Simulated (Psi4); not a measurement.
**InCl2F (SMILES [F][In]([Cl])[Cl]): CAM-B3LYP/def2-SVP (core potential)**

Aim: the vertical singlet–triplet gap of InCl2F at CAM-B3LYP/def2-SVP (core potential), from 2 runs. 

The calculation is run with Psi4 1.11.

4 further runs of the same task are left out: 2 that didn't finish, 2 set aside as unsound or not needed.

### Step 1. The structure to begin with

InCl2F has 4 atoms, charge 0, and is taken as a singlet. As SMILES, `[F][In]([Cl])[Cl]`. Geometry: relaxed at PBE0-D4/def2-TZVP.

Bond lengths: F1–In2 1.926 Å, In2–Cl3 2.285 Å, In2–Cl4 2.285 Å. Angles: F1–In2–Cl3 117.6°, F1–In2–Cl4 117.6°, Cl3–In2–Cl4 124.8°.

### Step 2. Energy and forces at CAM-B3LYP/def2-SVP (core potential)

calc.inp

```
memory 2.2 GB

molecule m {
  0 1
  F
  In 1 r2
  Cl 2 r3 1 a3
  Cl 2 r4 1 a4 3 d4

  r2 = 1.926496
  r3 = 2.285137
  a3 = 117.59728
  r4 = 2.285192
  a4 = 117.59429
  d4 = -179.99539
  units angstrom
  symmetry c1
  no_reorient
  no_com
}

set {
  puream true
  e_convergence 1e-09
  d_convergence 1e-08
  scf_type pk
  dft_radial_points 99
  dft_spherical_points 590
}

E, wfn = gradient('cam-b3lyp/def2-SVP', return_wfn=True)
oeprop(wfn, 'DIPOLE', 'MAYER_INDICES', 'QUADRUPOLE', title='CAM-B3LYP')
```

Started as:

```sh
$ psi4 -i calc.inp -o calc.out -n 1
```

calc.out:

```text
[...]
    !!!  WARNING: ECP capability is in beta. Please check occupations closely.  !!!
[...]
  Running in c1 symmetry.
[...]
  Nuclear repulsion =  299.904196486732303
[...]
  Multiplicity = 1
[...]
  Nalpha       = 32
  Nbeta        = 32
[...]
    Number of basis functions: 76
[...]
   @RKS iter   1: -1209.97621107619239   -1.20681e+00   7.09891e-03 DIIS/ADIIS
[...]
   @RKS iter  11: -1210.10154619020227   -3.86535e-12   7.24748e-09 DIIS
[...]
    Orbital Energies [Eh]
    ---------------------
    Doubly Occupied:
       1A   -101.586913     2A   -101.586904     3A    -24.720632
       4A     -9.541249     5A     -9.541240     6A     -7.309330
       7A     -7.309319     8A     -7.302603     9A     -7.302592
      10A     -7.301969    11A     -7.301957    12A     -4.820310
      13A     -3.230892    14A     -3.223539    15A     -3.221008
      16A     -1.183659    17A     -0.946916    18A     -0.941193
      19A     -0.911463    20A     -0.909219    21A     -0.902114
      22A     -0.871544    23A     -0.865294    24A     -0.539465
      25A     -0.465332    26A     -0.462487    27A     -0.455632
      28A     -0.426566    29A     -0.411055    30A     -0.400825
      31A     -0.398875    32A     -0.395523
[...]
  @RKS Final Energy: -1210.10154619020227
   => Energetics <=
    Nuclear Repulsion Energy =            299.9041964867323031
    One-Electron Energy =               -2343.0526370322513685
    Two-Electron Energy =                 896.2885467312813716
    DFT Exchange-Correlation Energy =     -63.2416523759646978
    Empirical Dispersion Energy =           0.0000000000000000
    VV10 Nonlocal Energy =                  0.0000000000000000
    Total Energy =                      -1210.1015461902024981
[...]
  -Total Gradient:
     Atom            X                  Y                   Z
    ------   -----------------  -----------------  -----------------
       1       -0.000000907137     0.000000448018     0.004963949548
       2        0.000001943104    -0.000015931599     0.002712417341
       3       -0.000000788563     0.006859309007    -0.003822703431
       4       -0.000000237840    -0.006843819836    -0.003814561854
[...]
 Multipole Moments:
 ------------------------------------------------------------------------------------
     Multipole            Electronic (a.u.)      Nuclear  (a.u.)        Total (a.u.)
 ------------------------------------------------------------------------------------
 L = 1.  Multiply by 2.5417464519 to convert [e a0] to [Debye]
 Dipole X            :          0.0019488           -0.0018540            0.0000948
 Dipole Y            :         -0.0013091            0.0011830           -0.0001261
 Dipole Z            :        -12.6516087           13.0385119            0.3869032
 Magnitude           :                                                    0.3869032
 L = 2.  Multiply by 1.3450342976 to convert [e a0^2] to [Debye ang]
 Quadrupole XX       :        -35.7448201            0.0000012          -35.7448189
 Quadrupole XY       :          0.0202930           -0.0200344            0.0002586
[...]
```

It took 19 s on 1 thread of Intel Xeon Platinum 8259CL at 2.50GHz (Skylake/Cascade Lake), shared host; peak memory 0.65 GiB.

### Step 3. The triplet

cl2fin.in

```
memory 2200 mb

molecule {
  0 3
  F
  In 1 r2
  Cl 2 r3 1 a3
  Cl 2 r4 1 a4 3 d4

  r2 = 1.926496
  r3 = 2.285137
  a3 = 117.59728
  r4 = 2.285192
  a4 = 117.59429
  d4 = -179.99539
  symmetry c1
  no_reorient
  no_com
}

set globals {
  basis                def2-SVP
  reference            uks
  puream               true
  e_convergence        1e-09
  d_convergence        1e-08
  scf_type             pk
  dft_radial_points    99
  dft_spherical_points 590
  maxiter              100
}

result = gradient('cam-b3lyp')
print_variables()
```

Started as:

```sh
$ psi4 -i cl2fin.in -o cl2fin.out -n 1
```

cl2fin.out:

```text
[...]
    !!!  WARNING: ECP capability is in beta. Please check occupations closely.  !!!
[...]
  Running in c1 symmetry.
[...]
  Nuclear repulsion =  299.904196486732303
[...]
  Multiplicity = 3
[...]
  Nalpha       = 33
  Nbeta        = 31
[...]
    Number of basis functions: 76
[...]
   @UKS iter   1: -1209.78540449028878   -1.01600e+00   7.18785e-03 ADIIS/DIIS
[...]
   @UKS iter  28: -1209.91064406118562   -1.25056e-11   4.83326e-09 DIIS
[...]
   @S^2 Observed:                2.008152147E+00
[...]
    Orbital Energies [Eh]
    ---------------------
    Alpha Occupied:
       1A   -101.624773     2A   -101.624720     3A    -24.671969
       4A     -9.580572     5A     -9.580519     6A     -7.352836
       7A     -7.352777     8A     -7.342540     9A     -7.342489
      10A     -7.339148    11A     -7.339097    12A     -4.768438
      13A     -3.175010    14A     -3.174263    15A     -3.169087
      16A     -1.141518    17A     -0.964216    18A     -0.959138
      19A     -0.860935    20A     -0.855619    21A     -0.853460
      22A     -0.850808    23A     -0.850574    24A     -0.547203
      25A     -0.482577    26A     -0.475176    27A     -0.457633
      28A     -0.445592    29A     -0.431555    30A     -0.431312
      31A     -0.406964    32A     -0.404838    33A     -0.210109
[...]
  @UKS Final Energy: -1209.91064406118562
   => Energetics <=
    Nuclear Repulsion Energy =            299.9041964867323031
    One-Electron Energy =               -2343.1835930865163391
    Two-Electron Energy =                 896.6062283449869028
    DFT Exchange-Correlation Energy =     -63.2374758063885594
    Empirical Dispersion Energy =           0.0000000000000000
    VV10 Nonlocal Energy =                  0.0000000000000000
    Total Energy =                      -1209.9106440611856215
[...]
 Multipole Moments:
 ------------------------------------------------------------------------------------
     Multipole            Electronic (a.u.)      Nuclear  (a.u.)        Total (a.u.)
 ------------------------------------------------------------------------------------
 L = 1.  Multiply by 2.5417464519 to convert [e a0] to [Debye]
 Dipole X            :          0.0017414           -0.0018540           -0.0001126
 Dipole Y            :         -0.0006457            0.0011830            0.0005373
 Dipole Z            :        -11.9751635           13.0385119            1.0633484
 Magnitude           :                                                    1.0633486
[...]
  -Total Gradient:
     Atom            X                  Y                   Z
    ------   -----------------  -----------------  -----------------
       1        0.000002558726     0.000000583765     0.028410424260
       2       -0.000013113581     0.000005606951     0.048189521337
       3        0.000002497223     0.069053856033    -0.038280066499
       4        0.000008067679    -0.069060042420    -0.038279177904
[...]
```

It took 40 s on 1 thread of Intel Xeon Platinum 8259CL at 2.50GHz (Skylake/Cascade Lake), shared host; peak memory 0.65 GiB.

### Step 4. What came out

Level: CAM-B3LYP/def2-SVP (core potential).

| quantity | value |
| --- | --- |
| singlet: total energy | -1210.10155 Eh |
| singlet: dipole moment | 0.98 D |
| singlet: HOMO energy | -10.76 eV |
| singlet: LUMO energy | -1.81 eV |
| singlet: HOMO–LUMO gap | 8.95 eV |
| singlet: largest force on an atom | 0.404 eV/Å |
| triplet: total energy | -1209.91064 Eh |
| triplet: dipole moment | 2.70 D |
| triplet: HOMO energy (highest over α and β) | -5.72 eV |
| triplet: ⟨S²⟩ | 2.008 |
| triplet: largest force on an atom | 4.060 eV/Å |
| vertical energy of the triplet above the singlet | 5.195 eV |

**Reading.** At this shape the triplet lies 5.19 eV (120 kcal/mol) above the singlet. The largest force (singlet) is 0.40 eV/Å: the shape isn't a stationary point for this species at this level.
